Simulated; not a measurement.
Working through vertical spin-state energies of ClF₂HSSn, SMILES [F][Sn]([F])([SH])[Cl]

With the program's Python interface.

Notebook, run cell by cell (the value of a cell's last expression is shown):

```python
import dft as az
from ase import Atoms
```

```python
atoms = Atoms(["F", "Sn", "F", "S", "Cl", "H"], positions=[
    (-1.9657, 0.2349, -1.2342),
    (-0.5393, -0.1198, -0.0505),
    (-1.0991, 0.2548, 1.7684),
    (1.4368, 1.2695, -0.6342),
    (0.0545, -2.3954, -0.2703),
    (2.1549, 0.6919, 0.3746),
])
clf2hssn = az.Crystal.molecule_from_ase(atoms)

setup = clf2hssn.calculation().basis(gaussian="def2-SVP").functional("b3lyp")
found = {}
for unpaired in [0, 2]:
    rep = setup.spin("collinear", total=unpaired).run(threads=1, backend="cpu").report
    s = unpaired / 2
    found[unpaired] = rep["free_energy_ev"]
    print(f"2S+1 = {unpaired + 1}: E = {found[unpaired]:.5f} eV, <S^2> = {abs(rep['mean_field']['state']['spin_squared']):.3f} (pure state {s * (s + 1):.2f})")
lowest = min(found, key=found.get)
for unpaired, e in found.items():
    print(f"multiplicity {unpaired + 1}: {23.060548 * (e - found[lowest]):.1f} kcal/mol above the lowest")
```

    2S+1 = 1: E = -34633.54038 eV, <S^2> = 0.000 (pure state 0.00)
    2S+1 = 3: E = -34630.12251 eV, <S^2> = 2.006 (pure state 2.00)
    multiplicity 1: 0.0 kcal/mol above the lowest
    multiplicity 3: 78.8 kcal/mol above the lowest

In order: multiplicity 1 (+0.00 eV) and multiplicity 3 (+3.42 eV), all at the one geometry.

Caveats:
- Total energies depend on the basis set; only differences at equal settings carry meaning.
- The geometry is a force-field or estimated start, not a minimum of this method, and the basis set is short of its limit. All parts are taken at fixed geometry, without zero-point energy.
- def2 sets replace the cores of elements past krypton by effective core potentials.
- b3lyp holds the VWN-RPA fit, as in Gaussian; the form of ORCA and Turbomole is b3lyp5.
- Spin-orbit coupling, which mixes and shifts the spin states of heavy atoms, is left out.
- Hardware and time: 18 s on 1 thread of Intel(R) Xeon(R) Platinum 8488C (Sapphire Rapids), with other jobs on the host, peak memory 0.4 GiB.

(Lines on the test bed's own set-up are left out of the output.)
